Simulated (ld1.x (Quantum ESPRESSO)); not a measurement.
# Pseudopotential generation for Pt: PAW, PBE

Aim: build the potential from the settings below, then test how well it stands in for the atom: other configurations, scattering, ghost states and the plane-wave cutoff that it needs.

The numbers are computed with ld1.x (Quantum ESPRESSO) 7.5 (PBE, scalar-relativistic, spin-unpolarised reference atom).

### Step 1. Settings

Typed settings, in words:

| Item | Value |
| --- | --- |
| element | platinum (Pt, Z = 78) |
| type | PAW |
| frozen core | [Kr] 4d10 |
| valence charge | 32 |
| reference configuration | 4f14 5s2 5p6 5d9 6s0 6p1 |
| partial waves | 5s (bound): rcut 1.20, rcutus 1.35 bohr; 6s (bound, empty): rcut 1.20, rcutus 1.35 bohr; 5p (bound): rcut 1.85, rcutus 2.20 bohr; 6p (bound): rcut 1.85, rcutus 2.20 bohr; 5d (bound): rcut 1.15, rcutus 1.25 bohr; 5d channel at 2.35 Ry: rcut 1.15, rcutus 1.25 bohr; 4f (bound): rcut 0.65, rcutus 0.90 bohr; 4f channel at -2.35 Ry: rcut 0.65, rcutus 0.90 bohr |
| local potential | all-electron potential smoothed inside 1.20 bohr (lloc = -1) |
| core correction | Bessel-smoothed model core, default radius (core density twice the valence density) |
| augmentation charge | BESSEL, radius 0.70 bohr |

An earlier all-electron run gives the scale for the radii.

All-electron outer shells of the reference configuration (PBE, scalar-relativistic, ld1.x):

```tsv
shell	level (eV)	outermost node (bohr)	outermost maximum (bohr)
4p	-521.96	0.22	0.41
4d	-308.85	0.20	0.42
5s	-103.87	0.49	0.87
4f	-72.10	–	0.38
5p	-58.09	0.53	0.98
5d	-8.11	0.57	1.26
6s	-7.13	1.14	2.35
6p	-1.84	1.36	3.47
```

### Step 2. Generating the potential

Pt.in reads:

```
 &input
   title='Pt', zed=78., rel=1, dft='PBE', iswitch=3,
   config='[Xe] 4f14 5d9 6s0 6p1',
   nld=4, rlderiv=2.40, eminld=-10.0, emaxld=5.0, deld=0.04
 /
 &inputp
   pseudotype=3, lpaw=.true., tm=.true., lloc=-1, rcloc=1.20,
   nlcc=.true., new_core_ps=.true.,
   which_augfun='BESSEL', rmatch_augfun=0.70,
   file_pseudopw='Pt.UPF', file_wfcaegen='ae.wfc', file_wfcncgen='nc.wfc', file_beta='beta', file_chi='chi', file_wfcusgen='us.wfc'
 /
8
5S  1  0   2.00   0.00  1.20  1.35  0.0
6S  2  0   0.00   0.00  1.20  1.35  0.0
5P  2  1   6.00   0.00  1.85  2.20  0.0
6P  3  1   1.00   0.00  1.85  2.20  0.0
5D  3  2   9.00   0.00  1.15  1.25  0.0
5D  3  2   0.00   2.35  1.15  1.25  0.0
4F  4  3  14.00   0.00  0.65  0.90  0.0
4F  4  3   0.00  -2.35  0.65  0.90  0.0
 &test
   configts(1)='4f14 5s2 5p6 5d9 6s0 6p1'
 /
```

Started as:

```console
ld1.x < Pt.in > Pt.out
```

The output, Pt.out (without the banner and most projector matrices):

```text
     Program LD1 v.7.5
     --------------------------- All-electron run ----------------------------

     Pt
     scalar relativistic calculation

     atomic number is 78.00
     dft =PBE   lsd =0 sic =0 latt =0  beta=0.20 tr2=1.0E-14
     Exchange-correlation= PBE
                           (   1   4   3   4   0   0   0)
     mesh =1277 r(mesh) =  98.81913 a.u. xmin = -7.00 dx = 0.01250
     1 Ry =  13.60569312 eV, c = 137.03599908

     n l     nl                  e(Ry)          e(Ha)          e(eV)
     1 0     1S 1( 2.00)     -5765.3290     -2882.6645    -78441.2970
     2 0     2S 1( 2.00)     -1012.9178      -506.4589    -13781.4490
     2 1     2P 1( 6.00)      -877.7247      -438.8623    -11942.0529
     3 0     3S 1( 2.00)      -238.0407      -119.0204     -3238.7091
     3 1     3P 1( 6.00)      -198.6785       -99.3392     -2703.1585
     4 0     4S 1( 2.00)       -51.2688       -25.6344      -697.5473
     4 1     4P 1( 6.00)       -38.3631       -19.1816      -521.9566
     3 2     3D 1(10.00)      -156.0359       -78.0180     -2122.9771
     5 0     5S 1( 2.00)        -7.6342        -3.8171      -103.8691
     5 1     5P 1( 6.00)        -4.2699        -2.1350       -58.0954
     4 2     4D 1(10.00)       -22.7003       -11.3502      -308.8533
     4 3     4F 1(14.00)        -5.2992        -2.6496       -72.0989
     5 2     5D 1( 9.00)        -0.5964        -0.2982        -8.1144
     6 0     6S 1( 0.00)        -0.5239        -0.2620        -7.1284
     6 1     6P 1( 1.00)        -0.1349        -0.0674        -1.8353

     final scf error:  8.9E-15 reached in  36 iterations

     Etot =  -36826.669673 Ry,  -18413.334837 Ha, -501052.366317 eV

     Ekin =   41082.939586 Ry,   20541.469793 Ha,  558961.868604 eV
     Encl =  -91515.036814 Ry,  -45757.518407 Ha,-1245125.507035 eV
     Eh   =   14313.638006 Ry,    7156.819003 Ha,  194746.966179 eV
     Exc  =    -708.210451 Ry,    -354.105226 Ha,   -9635.694064 eV

     normalization and overlap integrals

     s(1S/1S) =  1.000000  <r> =   0.0171  <r2> =    0.0004  r(max) =   0.0106
     s(2S/2S) =  1.000000  <r> =   0.0723  <r2> =    0.0062  r(max) =   0.0612
     s(2P/2P) =  1.000000  <r> =   0.0652  <r2> =    0.0052  r(max) =   0.0507
     s(3S/3S) =  1.000000  <r> =   0.1871  <r2> =    0.0400  r(max) =   0.1726
     s(3P/3P) =  1.000000  <r> =   0.1882  <r2> =    0.0411  r(max) =   0.1726
     s(4S/4S) =  1.000000  <r> =   0.4150  <r2> =    0.1944  r(max) =   0.3890
     s(4P/4P) =  1.000000  <r> =   0.4419  <r2> =    0.2219  r(max) =   0.4089
     s(3D/3D) =  1.000000  <r> =   0.1704  <r2> =    0.0340  r(max) =   0.1396
     s(5S/5S) =  1.000000  <r> =   0.9527  <r2> =    1.0189  r(max) =   0.8657
     s(5P/5P) =  1.000000  <r> =   1.1048  <r2> =    1.3823  r(max) =   0.9810
     s(4D/4D) =  1.000000  <r> =   0.4682  <r2> =    0.2534  r(max) =   0.4193
     s(4F/4F) =  1.000000  <r> =   0.5162  <r2> =    0.3248  r(max) =   0.3842
     s(5D/5D) =  1.000000  <r> =   1.6689  <r2> =    3.3621  r(max) =   1.2596
     s(6S/6S) =  1.000000  <r> =   2.8431  <r2> =    9.2873  r(max) =   2.3532
     s(6P/6P) =  1.000000  <r> =   4.5856  <r2> =   25.0275  r(max) =   3.4670

     ------------------------ End of All-electron run ------------------------

     --------------------- Generating PAW atomic setup --------------------

      Generating local potential from pseudized AE potential:
      Matching radius rcloc =   1.2000

      Local pseudo, rcloc= 1.213 Estimated cut-off energy=    17.14 Ry

      Computing core charge for nlcc:

       r > 0.28 : true rho core
      Core charge pseudized with two Bessel functions
      Integrated core pseudo-charge :  32.82
      Wfc-us  5S rcutus= 1.341  Estimated cut-off energy=    29.78 Ry
      Wfc-us  6S rcutus= 1.341  Estimated cut-off energy=    56.71 Ry
      Wfc-us  5P rcutus= 2.211  Estimated cut-off energy=    18.32 Ry
      Wfc-us  6P rcutus= 2.211  Estimated cut-off energy=    13.91 Ry
      Wfc-us  5D rcutus= 1.244  Estimated cut-off energy=    71.46 Ry
      Wfc-us  5D rcutus= 1.244  Estimated cut-off energy=    77.11 Ry
      Wfc-us  4F rcutus= 0.899  Estimated cut-off energy=   200.30 Ry
      Wfc-us  4F rcutus= 0.899  Estimated cut-off energy=   295.12 Ry

     Required augmentation: BESSEL   radius:    0.700000
     Suggested rho cutoff for augmentation: 307.74 Ry

     Estimated PAW energy =-1673.968514 Ryd

     The PAW screened D coefficients
    28.60751     9.18554     0.00000     0.00000     0.00000     0.00000
     0.00000     0.00000
     9.18554     3.00854     0.00000     0.00000     0.00000     0.00000
     0.00000     0.00000
     0.00000     0.00000    -1.67726    -0.38946     0.00000     0.00000
     0.00000     0.00000
     0.00000     0.00000    -0.38946     0.06678     0.00000     0.00000
     0.00000     0.00000
     0.00000     0.00000     0.00000     0.00000     1.14673     1.13451
     0.00000     0.00000
     0.00000     0.00000     0.00000     0.00000     1.13451     1.13235
     0.00000     0.00000
     0.00000     0.00000     0.00000     0.00000     0.00000     0.00000
   -11.18105    -6.41345
     0.00000     0.00000     0.00000     0.00000     0.00000     0.00000
    -6.41345    -4.45556

     The PAW descreened D coefficients (US)
   -13.65528    -3.95645     0.00000     0.00000     0.00000     0.00000
     0.00000     0.00000
    -3.95645    -1.25101     0.00000     0.00000     0.00000     0.00000
     0.00000     0.00000
     0.00000     0.00000    35.57547     8.14333     0.00000     0.00000
     0.00000     0.00000
     0.00000     0.00000     8.14333     0.77063     0.00000     0.00000
     0.00000     0.00000
     0.00000     0.00000     0.00000     0.00000    -1.03763    -1.05768
     0.00000     0.00000
     0.00000     0.00000     0.00000     0.00000    -1.05768    -1.05907
     0.00000     0.00000
     0.00000     0.00000     0.00000     0.00000     0.00000     0.00000
    15.84825     7.17814
     0.00000     0.00000     0.00000     0.00000     0.00000     0.00000
     7.17814     2.37677

     ------------------- End of pseudopotential generation -------------------

     [... the all-electron block is printed once more ...]


     Computing logarithmic derivative in   2.39782
     Computing logarithmic derivative in   2.39782
     Computing the partial wave expansion
     R is outside the sphere for l=    0 j= 0.00
     R is outside the sphere for l=    0 j= 0.00
     R is outside the sphere for l=    1 j= 0.00
     R is outside the sphere for l=    1 j= 0.00
     R is outside the sphere for l=    2 j= 0.00
     R is outside the sphere for l=    2 j= 0.00
     R is outside the sphere for l=    3 j= 0.00
     R is outside the sphere for l=    3 j= 0.00

     ---------------------- Testing the pseudopotential ----------------------

     Pt
     scalar relativistic calculation

     atomic number is 78.00   valence charge is 32.00
     dft = SLA  PW   PBX  PBC   lsd =0 sic =0 latt =0  beta=0.20 tr2=1.0E-14
     mesh =1277 r(mesh) =  98.81913 xmin = -7.00 dx = 0.01250

     n l     nl             e AE (Ry)        e PS (Ry)    De AE-PS (Ry)
     4 3     4F   1(14.00)       -5.29917       -5.29918        0.00001
     1 0     5S   1( 2.00)       -7.63424       -7.63423       -0.00001
     2 1     5P   1( 6.00)       -4.26994       -4.26994       -0.00000
     3 2     5D   1( 9.00)       -0.59640       -0.59639       -0.00001
     2 0     6S   1( 0.00)       -0.52392       -0.52391       -0.00001
     3 1     6P   1( 1.00)       -0.13489       -0.13489       -0.00000

     eps = 2.7E-15  iter =  6

     Etot =  -36826.669673 Ry,  -18413.334837 Ha, -501052.366317 eV
     Etotps = -1673.968501 Ry,    -836.984250 Ha,  -22775.501718 eV

     Ekin =    1737.502925 Ry,     868.751462 Ha,   23639.931594 eV
     Encl =   -3674.099173 Ry,   -1837.049586 Ha,  -49988.665848 eV
     Ehrt =     970.838179 Ry,     485.419090 Ha,   13208.926340 eV
     Ecxc =    -708.210432 Ry,    -354.105216 Ha,   -9635.693804 eV
     (Ecc =    -217.972657 Ry,    -108.986328 Ha,   -2965.669074 eV)

     ---------------------- End of pseudopotential test ----------------------
```

Run time: 3.3 s. Hardware: 1 thread of Neoverse-V1, shared host. (Generation and the later configuration tests together.)

All-electron and pseudo partial waves u(r) = r·R(r), from the program's wave files:

| r (bohr) | 5d AE | 5d PS |
| --- | --- | --- |
| 0.110 | 0.2658 | 0.0042 |
| 0.220 | -0.1020 | 0.0314 |
| 0.330 | -0.3876 | 0.0965 |
| 0.440 | -0.3145 | 0.2010 |
| 0.550 | -0.0608 | 0.3331 |
| 0.660 | 0.2205 | 0.4733 |
| 0.770 | 0.4591 | 0.6014 |
| 0.880 | 0.6350 | 0.7038 |
| 0.990 | 0.7504 | 0.7760 |
| 1.100 | 0.8155 | 0.8207 |
| 1.210 | 0.8424 | 0.8425 |
| 1.320 | 0.8420 | 0.8420 |
| 1.430 | 0.8229 | 0.8229 |
| 1.540 | 0.7917 | 0.7917 |
| 1.650 | 0.7532 | 0.7532 |
| 1.760 | 0.7106 | 0.7106 |
| 1.870 | 0.6663 | 0.6663 |
| 1.980 | 0.6220 | 0.6220 |
| 2.090 | 0.5785 | 0.5785 |
| 2.200 | 0.5366 | 0.5366 |
| 2.310 | 0.4967 | 0.4967 |
| 2.420 | 0.4590 | 0.4590 |
| 2.530 | 0.4236 | 0.4236 |
| 2.640 | 0.3906 | 0.3906 |
| 2.750 | 0.3598 | 0.3598 |
| 2.860 | 0.3313 | 0.3313 |

(Part 1 of 2 ends here.)
